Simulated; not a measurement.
**Nb2Te6Mo: a closer look at a trial structure**

The task, for Nb2Te6Mo: compute bands, density of states and charges, tighten the relaxation, test it by its phonons and see how the gap depends on the level of theory.

Program: an electronic-structure code. Level of theory: DFT PBE, scalar-relativistic, plane waves, PAW, unless a step names another level. These are calculated values, not measurements.

2 further runs of the same task are left out: 1 that didn't finish, 1 set aside as unsound or not needed. Runs told in other sessions of the task aren't counted.

## Step 1: The starting structure

Symmetry: R-3, No. 148, trigonal system. The conventional cell has a = 6.268 Å, b = 6.268 Å, c = 23.446 Å, α = 90.00°, β = 90.00°, γ = 120.00°. Nb (site symmetry 3) has 6 Te at 2.80 Å in its first shell of neighbours. Around Te (site symmetry 1) lie 1 Mo at 2.77 Å and 2 Nb at 2.80 Å. Around Mo (site symmetry -3) lie 6 Te at 2.77 Å.

Structure file:

```
CELL_PARAMETERS angstrom
3.13388 1.80935 7.81527
-3.13388 1.80935 7.81527
0.00000 -3.61870 7.81527
ATOMIC_POSITIONS crystal
Nb 0.16673 0.16673 0.16673
Nb 0.83327 0.83327 0.83327
Te 0.75019 0.42089 0.09216
Te 0.42089 0.09216 0.75019
Te 0.09216 0.75019 0.42089
Te 0.24981 0.57911 0.90784
Te 0.90784 0.24981 0.57911
Te 0.57911 0.90784 0.24981
Mo 0.50000 0.50000 0.50000
```

The cell was relaxed beforehand at this level, from a generated guess; it needn't be the stable form of this composition. At a tolerance of 0.05 Å it has space group R-3 (No. 148); it has 29.54 Å³/atom, an uncorrected energy of -0.32 eV/atom over the elements.

## Step 2: Static run: bands, density of states and charges

Contents of input.yaml:

```yaml
crystal:
  lattice:
    - [3.1338831921, 1.8093483046, 7.8152682]
    - [-3.1338831921, 1.8093483046, 7.8152682]
    - [0.0, -3.6186966091, 7.8152682]
  atoms:
    - { symbol: Nb, position: [0.166726, 0.166726, 0.166726] }
    - { symbol: Nb, position: [0.833274, 0.833274, 0.833274] }
    - { symbol: Te, position: [0.750191, 0.420887, 0.092164] }
    - { symbol: Te, position: [0.420887, 0.092164, 0.750191] }
    - { symbol: Te, position: [0.092164, 0.750191, 0.420887] }
    - { symbol: Te, position: [0.249809, 0.579113, 0.907836] }
    - { symbol: Te, position: [0.907836, 0.249809, 0.579113] }
    - { symbol: Te, position: [0.579113, 0.907836, 0.249809] }
    - { symbol: Mo, position: [0.5, 0.5, 0.5] }
basis:
  ecutwfc: 420
kpoints:
  mp_grid: { grid: [6, 6, 6] }
  band_path:
    path:
      - [[0.0, 0.0, 0.0], [-0.5, -0.5, -0.5], [-0.5, -0.20239932, -0.79760068]]
      - [[-0.20239932, 0.20239932, -0.5], [0.0, 0.0, -0.5], [0.0, 0.0, 0.0], [0.0, 0.35119966, -0.35119966]]
      - [[-0.35119966, 0.0, -0.64880034], [-0.5, 0.0, -0.5], [0.0, 0.0, 0.0]]
    npoints: 14
hamiltonian:
  xc: pbe
scf:
  occupations: { method: gaussian, width: 0.1 }
  n_extra_bands: 22
output:
  forces: true
  stress: true
  eigenvalues: true
  populations: true
  dos: { projected: true, de: 0.02, nscf_kmesh: { grid: [8, 8, 8] } }
  bader: true
  write_density: true
  write_potential: true
  elf: true
  volumetric_format: npy
```

Launch:

```console
dft run input.yaml --threads 4 --pin off --max-ram 8192MiB --backend cpu --events-out ev --progress --plain --runs-dir out
```

What it wrote:

```text
Warning: RAYON_NUM_THREADS=4 ignored (pool sized by the plan → 4); use --threads N
scf.n_extra_bands = 22 over 68 filled bands (N_el = 136.0): the run solves 90 bands
Engine: dft, aarch64-unknown-linux-gnu
Pseudopotentials: kind: paw
Pseudopotential: Nb, paw, valence charge 13, recommended cutoff 420 eV (normal), Nb.paw
Pseudopotential: Te, paw, valence charge 16, recommended cutoff 420 eV (normal), Te.paw
Pseudopotential: Mo, paw, valence charge 14, recommended cutoff 420 eV (normal), Mo.paw
Functional definition: PBE
  parameter kappa = 0.804
  parameter beta = 0.06672455060314922
  exchange = pbe_x(kappa = kappa, mu = beta*pi^2/3)
  correlation = pbe_c(beta = beta)
Crystal: 9 atoms, lattice volume = 265.889 Å³
Basis set: ecut = 420 eV, 5211 PW (Γ), exchange–correlation on 120×120×120 points (8 copies of the dense FFT grid, shifted against one another)
Bands: 90, of which v1, the nominal top of the filled ones, is band 68 counted from 1 (67 counted from 0)
Symmetry: 6 space group operations
Space group: R-3 (ITA 148), of the structure as read, at distance tolerance 6.4e-5 Å
k-points: 40 of 216
Non-local potential: Nb, projectors of the file, l = 0: 3, l = 1: 2, l = 2: 2, l = 3: 1
Non-local potential: Te, projectors of the file, l = 0: 2, l = 1: 2, l = 2: 2, l = 3: 2
Non-local potential: Mo, projectors of the file, l = 0: 3, l = 1: 2, l = 2: 2, l = 3: 1
PAW form: soft (Blöchl's): semilocal exchange-correlation on the pseudo side does not see the compensation charge
PAW one-centre angular grid: Nb, 590 points (default); XC on 64 Gauss nodes
PAW one-centre angular grid: Te, 590 points (default); XC on 64 Gauss nodes
PAW one-centre angular grid: Mo, 590 points (default); XC on 64 Gauss nodes
Initial density: superposition of atomic densities (neutral atoms: chi_scale 0, normalization atom), corrected by the library's trained network
Initial wavefunctions: pseudopotential atomic-orbital guess
Functional: x = pbe(κ = 0.804, μ = 0.2195149727645171), c = pbe(β = 0.06672455060314922)
SCF iter   1: F=—  HF=-55943.273805 eV  |F-HF|=—  |Δ(HF+E_count)|=         —  Δρ=2.96e-3  dr2=3.47e-2  ethr=1.77e-3  ⟨swp⟩=6.7  Hψ=14276  notcnv=0  defer=127
preconditioner: auto → LDOS  [metal: Δε(μ)=0.010 eV  Ē_g=8.317 eV  σ=0.100 eV  W_gap=0.06  n_scr=72 (ndim 8)  ℏωp=16.4 eV  f_vac=0.122  D(μ)=4.39/eV (n_scr^D=22)  β→1.0]
SCF iter   2: F=—  HF=-55943.274526 eV  |F-HF|=—  |Δ(HF+E_count)|=   7.21e-4  Δρ=1.89e-3  dr2=2.02e-2  ethr=2.55e-5  ⟨swp⟩=2.0  Hψ=6913  notcnv=0  defer=252
SCF iter   3: F=—  HF=-55943.272511 eV  |F-HF|=—  |Δ(HF+E_count)|=   2.02e-3  Δρ=6.73e-4  dr2=3.60e-3  ethr=1.49e-5  ⟨swp⟩=2.0  Hψ=4366  notcnv=0  defer=252
SCF iter   4: F=—  HF=-55943.272349 eV  |F-HF|=—  |Δ(HF+E_count)|=   1.62e-4  Δρ=1.50e-4  dr2=8.08e-5  ethr=2.65e-6  ⟨swp⟩=1.6  Hψ=3176  notcnv=0  defer=252
SCF iter   5: F=—  HF=-55943.272493 eV  |F-HF|=—  |Δ(HF+E_count)|=   1.44e-4  Δρ=2.78e-5  dr2=2.86e-6  ethr=5.94e-8  ⟨swp⟩=2.0  Hψ=4550  notcnv=0  defer=252
SCF iter   6: F=—  HF=-55943.272494 eV  |F-HF|=—  |Δ(HF+E_count)|=   6.04e-7  Δρ=9.11e-6  dr2=2.66e-7  ethr=2.11e-9  ⟨swp⟩=2.0  Hψ=5665  notcnv=0  defer=252
SCF iter   7: F=-55943.272494 eV  HF=-55943.272494 eV  |F-HF|=1.47e-9  |Δ(HF+E_count)|=   2.98e-8  Δρ=2.64e-6  dr2=1.69e-8  ethr=7.35e-11  ⟨swp⟩=17.4  Hψ=27552  notcnv=0
SCF 1 converged in 7 iterations: F = -55943.272494 eV  dr2 = 1.69e-8
NSCF: frozen V_eff on 101 k-points
NSCF: frozen V_eff on 90 k-points
SCF converged after 7 iterations
Free energy (F): -55943.272494 eV
Harris-Foulkes:  -55943.272494 eV  (|F-HF|=1.47e-9)
Internal energy: -55943.249990 eV  (E = F + TS)
E sigma→0 (E₀):  -55943.261242 eV
Entropy (-TS):   -0.022504 eV (-2.500 meV/atom)
Fermi energy:    10.101344 eV
--- Per-component energies (eV) ---
  E_band       = -2000.984389
  E_kinetic    = 2310.022830
  E_local      = -13373.042534  (includes V_loc(G=0)·N_el)
  E_nonlocal   = -1476.832040
  E_hartree    = 7228.857475
  E_xc         = -1278.687806
  E_vxc        = -1277.689719  (∫ρ·V_xc dr)
  E_paw        = -37324.070330  (= ΣΔE_a)
  E_vpaw       = -2641.153510  (= ΣTr[D̂ρ^β])
  E_aug_tail   = -0.001125  (compensation charges beyond the density's cutoff)
  E_ewald      = -12029.496460
  E_smearing   = -0.022504  (= −TS)
  E_closure    = -0.000000  (closes the sum)
  Σ components = -55943.272494   (vs F -55943.272494, Δ=0.00e0)
--- Forces (eV/Å), atoms counted from 1 ---
  atom   1  Nb     0.00000000     0.00000000     0.00031189
  atom   2  Nb     0.00000000    -0.00000000    -0.00031189
  atom   3  Te    -0.00029224    -0.00045241    -0.00062991
  atom   4  Te    -0.00024568     0.00047929    -0.00062991
  atom   5  Te     0.00053792    -0.00002689    -0.00062991
  atom   6  Te     0.00029224     0.00045241     0.00062991
  atom   7  Te    -0.00053792     0.00002689     0.00062991
  atom   8  Te     0.00024568    -0.00047929     0.00062991
  atom   9  Mo     0.00000000    -0.00000000     0.00000000
  max |Σ_I F_I| component: 1.08e-19 eV/Å
--- Stress (GPa, compression-positive) ---
        0.004291      -0.000000      -0.000000
        0.000000       0.004291       0.000000
       -0.000000       0.000000       0.035920
  P = ⅓ Tr σ = 0.0148 GPa (0.148 kbar)
--- Band table (eV; the first three rows and the last of 40) ---
  k-point 0: bands = ["-50.8937", "-45.2244", "-45.2160", "-26.6870", "-26.6832", "-26.6832", "-26.6778", "-26.6778", "-26.6714", "-26.6710", "-26.6695", "-26.6695", "-26.6691", "-26.6691", "-26.6668", "-26.6333", "-26.6333", "-26.6326", "-26.6273", "-26.6273", "-26.6261", "-26.6244", "-26.6202", "-26.6202", "-26.6195", "-26.6195", "-26.6191", "-26.5985", "-26.5974", "-26.5901", "-26.5901", "-26.5901", "-26.5901", "-25.0184", "-25.0184", "-24.8927", "-21.3731", "-21.3731", "-21.3009", "-21.3009", "-21.2478", "-21.2133", "-2.5079", "-1.6168", "-0.3998", "-0.3998", "-0.3812", "-0.3812", "4.8350", "5.6167", "5.8605", "5.8612", "5.8612", "5.8627", "5.8627", "6.8565", "7.1021", "7.4314", "7.4314", "7.4969", "7.4969", "8.0792", "8.0792", "8.6357", "9.3802", "9.9690", "9.9690", "10.7769", "10.7769", "11.0813", "11.0864", "11.0864", "11.4016", "11.4016", "11.5302", "12.9669", "12.9669", "13.3505", "13.3505", "13.8434", "13.8434", "14.7989", "14.9819", "15.1351", "15.9185", "16.3030", "16.3030", "16.5017", "16.5017", "17.0479"]
  k-point 1: bands = ["-50.8937", "-45.2239", "-45.2165", "-26.6883", "-26.6828", "-26.6820", "-26.6777", "-26.6766", "-26.6742", "-26.6736", "-26.6714", "-26.6687", "-26.6684", "-26.6665", "-26.6654", "-26.6336", "-26.6333", "-26.6329", "-26.6267", "-26.6263", "-26.6263", "-26.6238", "-26.6210", "-26.6207", "-26.6195", "-26.6195", "-26.6191", "-26.5979", "-26.5967", "-26.5908", "-26.5907", "-26.5901", "-26.5899", "-25.0185", "-25.0184", "-24.8926", "-21.3748", "-21.3696", "-21.3046", "-21.2992", "-21.2458", "-21.2153", "-2.3844", "-1.5502", "-0.5471", "-0.5249", "-0.4760", "-0.3719", "4.9970", "5.1339", "5.4133", "5.7968", "5.8628", "6.5830", "6.7736", "6.9385", "7.1302", "7.2946", "7.4185", "7.5367", "7.6938", "7.8718", "8.1157", "8.8601", "9.3410", "9.7024", "9.7404", "10.3010", "10.6553", "10.8301", "11.1206", "11.3036", "11.5497", "11.5867", "11.7880", "12.3291", "12.5685", "13.2484", "13.5471", "13.7291", "13.8126", "15.0633", "15.1484", "15.2590", "15.6809", "15.9768", "16.5665", "16.6421", "16.8419", "17.6559"]
  k-point 2: bands = ["-50.8937", "-45.2226", "-45.2178", "-26.6904", "-26.6814", "-26.6798", "-26.6778", "-26.6769", "-26.6766", "-26.6745", "-26.6735", "-26.6688", "-26.6683", "-26.6645", "-26.6638", "-26.6346", "-26.6336", "-26.6319", "-26.6269", "-26.6256", "-26.6255", "-26.6227", "-26.6223", "-26.6212", "-26.6201", "-26.6192", "-26.6190", "-26.5963", "-26.5950", "-26.5921", "-26.5913", "-26.5910", "-26.5898", "-25.0186", "-25.0183", "-24.8926", "-21.3778", "-21.3614", "-21.3132", "-21.2962", "-21.2404", "-21.2205", "-2.0306", "-1.3606", "-0.9201", "-0.7632", "-0.7227", "-0.4012", "4.7181", "5.4545", "5.6538", "5.8054", "5.9876", "6.8478", "6.9011", "6.9029", "7.2608", "7.4402", "7.4648", "7.9390", "8.1840", "8.2200", "8.2744", "8.5148", "8.5929", "9.3560", "9.7167", "9.8245", "10.4346", "10.7425", "11.0992", "11.2507", "11.5673", "11.8396", "11.9306", "12.0440", "12.7154", "13.0325", "13.1415", "13.7884", "13.8984", "14.3739", "15.0291", "15.7561", "15.8667", "15.9921", "16.6873", "17.4920", "17.7484", "17.7831"]
  k-point 39: bands = ["-50.8937", "-45.2244", "-45.2160", "-26.6870", "-26.6832", "-26.6832", "-26.6778", "-26.6778", "-26.6714", "-26.6710", "-26.6695", "-26.6695", "-26.6691", "-26.6691", "-26.6668", "-26.6333", "-26.6333", "-26.6325", "-26.6273", "-26.6273", "-26.6261", "-26.6243", "-26.6203", "-26.6203", "-26.6194", "-26.6194", "-26.6192", "-26.5983", "-26.5976", "-26.5901", "-26.5901", "-26.5901", "-26.5901", "-25.0184", "-25.0184", "-24.8927", "-21.3731", "-21.3731", "-21.3009", "-21.3009", "-21.2478", "-21.2133", "-2.4223", "-1.7466", "-0.4008", "-0.4008", "-0.3794", "-0.3794", "5.3654", "5.5736", "5.8136", "5.8627", "5.8627", "5.8666", "5.8666", "6.9398", "7.1878", "7.3378", "7.4188", "7.4188", "7.4602", "7.4602", "8.0836", "8.0836", "9.9690", "9.9743", "9.9743", "10.9017", "10.9017", "11.1004", "11.2311", "11.2311", "11.3578", "11.3578", "11.5231", "12.7179", "12.7179", "13.0806", "13.0806", "13.9174", "13.9174", "14.3553", "14.5965", "15.7443", "16.9048", "16.9048", "17.0377", "17.1144", "17.1144", "17.1960"]
--- Löwdin populations: 9 sites ---
  site symbol       q [e]
     0     Nb     12.9713
     1     Nb     12.9713
     2     Te     15.9213
     3     Te     15.9213
     4     Te     15.9213
     5     Te     15.9213
     6     Te     15.9213
     7     Te     15.9213
     8     Mo     14.0042
  spilling = 0.003865 (of n_electrons = 136.000000)
--- Bader charges: 9 sites ---
  site symbol  charge [e]  shift [e]
     0     Nb      1.1053     0.0005
     1     Nb      1.1053     0.0005
     2     Te     -0.4689     0.0002
     3     Te     -0.4689     0.0002
     4     Te     -0.4690     0.0002
     5     Te     -0.4690     0.0002
     6     Te     -0.4690     0.0002
     7     Te     -0.4690     0.0002
     8     Mo      0.6031     0.0005
  estimated error of the sums over rays = 5.5e-4 e
```

It took 1.8 min on 4 threads of Arm Neoverse V1, shared host; peak memory 1.9 GiB.

Site by site:

| atom | Löwdin electrons | Bader charge (e) | Bader volume (Å³) |
| --- | --- | --- | --- |
| Nb1 | 12.97 | +1.11 | 15.9 |
| Nb2 | 12.97 | +1.11 | 15.9 |
| Te3 | 15.92 | -0.47 | 36.2 |
| Te4 | 15.92 | -0.47 | 36.2 |
| Te5 | 15.92 | -0.47 | 36.2 |
| Te6 | 15.92 | -0.47 | 36.2 |
| Te7 | 15.92 | -0.47 | 36.2 |
| Te8 | 15.92 | -0.47 | 36.2 |
| Mo9 | 14.00 | +0.60 | 17.1 |

The Löwdin counts miss 0.53 of the 136 electrons, which the atomic orbitals do not span, so they are no charges.

bands.tsv at the labelled points (eV, zero at the Fermi level; the bands nearest the Fermi level):

```tsv
point	band 65	band 66	band 67	band 68	band 69	band 70	band 71	band 72
Γ	-0.72	-0.13	-0.13	0.68	0.68	0.98	0.98	0.98
T	-0.13	-0.13	-0.13	0.80	0.80	1.00	1.13	1.13
H2	-1.08	-0.82	-0.70	-0.51	-0.44	0.98	1.10	1.27
H0	-1.08	-0.82	-0.70	-0.51	-0.44	0.98	1.10	1.27
L	-1.21	-1.20	-0.47	-0.30	0.05	0.64	0.93	1.19
Γ	-0.72	-0.13	-0.13	0.68	0.68	0.98	0.98	0.98
S0	-0.99	-0.89	-0.66	-0.63	-0.51	0.97	1.13	1.22
S2	-0.99	-0.89	-0.66	-0.63	-0.51	0.97	1.13	1.22
F	-1.31	-1.06	-0.56	-0.18	0.19	0.52	0.81	1.32
Γ	-0.72	-0.13	-0.13	0.68	0.68	0.98	0.98	0.98
```

Counts of states by energy window (eV from the Fermi level), total and by projection:

```csv
from,to,total,Nb 4d,Te 5p,Mo 4d
-5,-4,7.73,0.98,5.50,0.53
-4,-3,7.51,1.33,4.71,0.89
-3,-2,9.93,2.13,6.01,1.28
-2,-1,7.46,1.76,4.47,0.85
-1,0,5.88,1.78,2.36,1.56
0,1,4.91,1.79,1.65,1.28
1,2,9.24,4.92,2.66,1.31
2,3,5.43,1.40,2.15,1.19
3,4,6.43,2.15,2.71,0.40
4,5,2.00,0.12,0.22,0.04
5,6,5.99,0.23,0.67,0.08
```

A further 97 or so states lie below the table's range.

Axes a, b and c in the maps are those of this run's conventional cell (a, b, c = 6.268, 6.268, 23.446 Å).

Density in a lattice plane of the grid's cell (edges 6.27 and 23.45 Å, at 0.000 of the third edge), which holds Nb and Te and Mo.

Ten even steps from '0' (0.01 e/Å³) to '9' (16.26 e/Å³):
```
000000
000070
300000
100000
009000
000000
000000
000030
000010
300000
001000
003000
000000
000000
000090
100000
300000
007000
000000
000000
```
Columns run along the first of these edges and rows up along the second, over one cell in 6 and 20 even steps from the bottom left corner. Atoms in the plane (fractional): Nb at (0.00, 0.83), Nb at (0.00, 0.17), Te at (0.66, 0.25), Te at (0.67, 0.58), Te at (0.67, 0.91), Te at (0.34, 0.75), Te at (0.33, 0.09), Te at (0.33, 0.42), Mo at (0.00, 0.50).

ELF in the same plane.

Ten even steps from ' ' (0.00) to '@' (0.81):
```
      %%##%%
::--  **  ##
##::..==**::
##==++**....
::**  **  ::
  ##@@##    
      ..@@--
....  ##..##
::--  ##--##
::::--==--::
::##--##  --
..##..##  ..
  --@@..    
      ##@@##
::::  **  **
##....**++==
##::**==..::
::##  **  --
  %%##%%    
    ..  ..  
```
Columns run along the first of these edges and rows up along the second, over one cell in 6 and 20 even steps from the bottom left corner. Atoms in the plane (fractional): Nb at (0.00, 0.83), Nb at (0.00, 0.17), Te at (0.66, 0.25), Te at (0.67, 0.58), Te at (0.67, 0.91), Te at (0.34, 0.75), Te at (0.33, 0.09), Te at (0.33, 0.42), Mo at (0.00, 0.50).

Both are smooth fields of the valence electrons: close to the nuclei they are not physical.

The highest ELF values outside the cores: 0.84 beside Te, off the lines to its neighbours, 1.5 Å from Te; 0.64 on the Te–Nb line, 1.2 Å from Te; 0.61 on the Te–Mo line, 1.3 Å from Te.

## Step 3: Changed: ecutwfc 44.1 Ry, mp_grid.grid [2, 2, 2]

Contents of input.yaml:

```yaml
crystal:
  lattice:
    - [3.1338831921, 1.8093483046, 7.8152682]
    - [-3.1338831921, 1.8093483046, 7.8152682]
    - [0.0, -3.6186966091, 7.8152682]
  atoms:
    - { symbol: Nb, position: [0.166726, 0.166726, 0.166726] }
    - { symbol: Nb, position: [0.833274, 0.833274, 0.833274] }
    - { symbol: Te, position: [0.750191, 0.420887, 0.092164] }
    - { symbol: Te, position: [0.420887, 0.092164, 0.750191] }
    - { symbol: Te, position: [0.092164, 0.750191, 0.420887] }
    - { symbol: Te, position: [0.249809, 0.579113, 0.907836] }
    - { symbol: Te, position: [0.907836, 0.249809, 0.579113] }
    - { symbol: Te, position: [0.579113, 0.907836, 0.249809] }
    - { symbol: Mo, position: [0.5, 0.5, 0.5] }
basis:
  ecutwfc: "44.1 Ry"
kpoints:
  mp_grid: { grid: [2, 2, 2] }
hamiltonian:
  xc: pbe
scf:
  occupations: { method: gaussian, width: 0.1 }
output:
  forces: true
  eigenvalues: true
  stress: true
```

Launch:

```console
dft run input.yaml --threads 4 --pin off --max-ram 8192MiB --backend cpu --events-out ev --progress --plain --runs-dir out
```

What it wrote, shortened:

```text
Warning: RAYON_NUM_THREADS=4 ignored (pool sized by the plan → 4); use --threads N
[...]
[... 5 set-up lines as earlier in the session ...]
[...]
Crystal: 9 atoms, lattice volume = 265.889 Å³
[...]
  atom   4  Te    -0.04802300     0.05594186    -0.08774583
  atom   5  Te     0.07245857     0.01361821    -0.08774583
  atom   6  Te     0.02443557     0.06956006     0.08774583
  atom   7  Te    -0.07245857    -0.01361821     0.08774583
  atom   8  Te     0.04802300    -0.05594186     0.08774583
[...]
--- Stress (GPa, compression-positive) ---
        0.314974       0.000000      -0.000000
       -0.000000       0.314974       0.000000
       -0.000000       0.000000       0.335493
  P = ⅓ Tr σ = 0.3218 GPa (3.218 kbar)
--- Band table (eV) ---
[...]
```

It took 5.1 s on 4 threads of Arm Neoverse V1, shared host; peak memory 1.1 GiB.

| run | ending | energy change | pressure (GPa) | gap (eV) | force (eV/Å) | cycles | time |
| --- | --- | --- | --- | --- | --- | --- | --- |
| step 2 | converged | 0 | 0.0 | 0.00 | 0.00 | 7 | 1.8 min |
| variant | converged | +25.4 meV/atom | 0.3 | 0.00 | 0.11 | 9 | 5.1 s |

Changing the cutoff and k-point mesh moves the energy by +25.4 meV/atom, and the pressure goes from 0.0 to 0.3 GPa and the largest force goes from 0.00 to 0.11 eV/Å. More than one kind of setting changed, and this run alone doesn't tell their shares apart. 

[end of part 1 of 4]
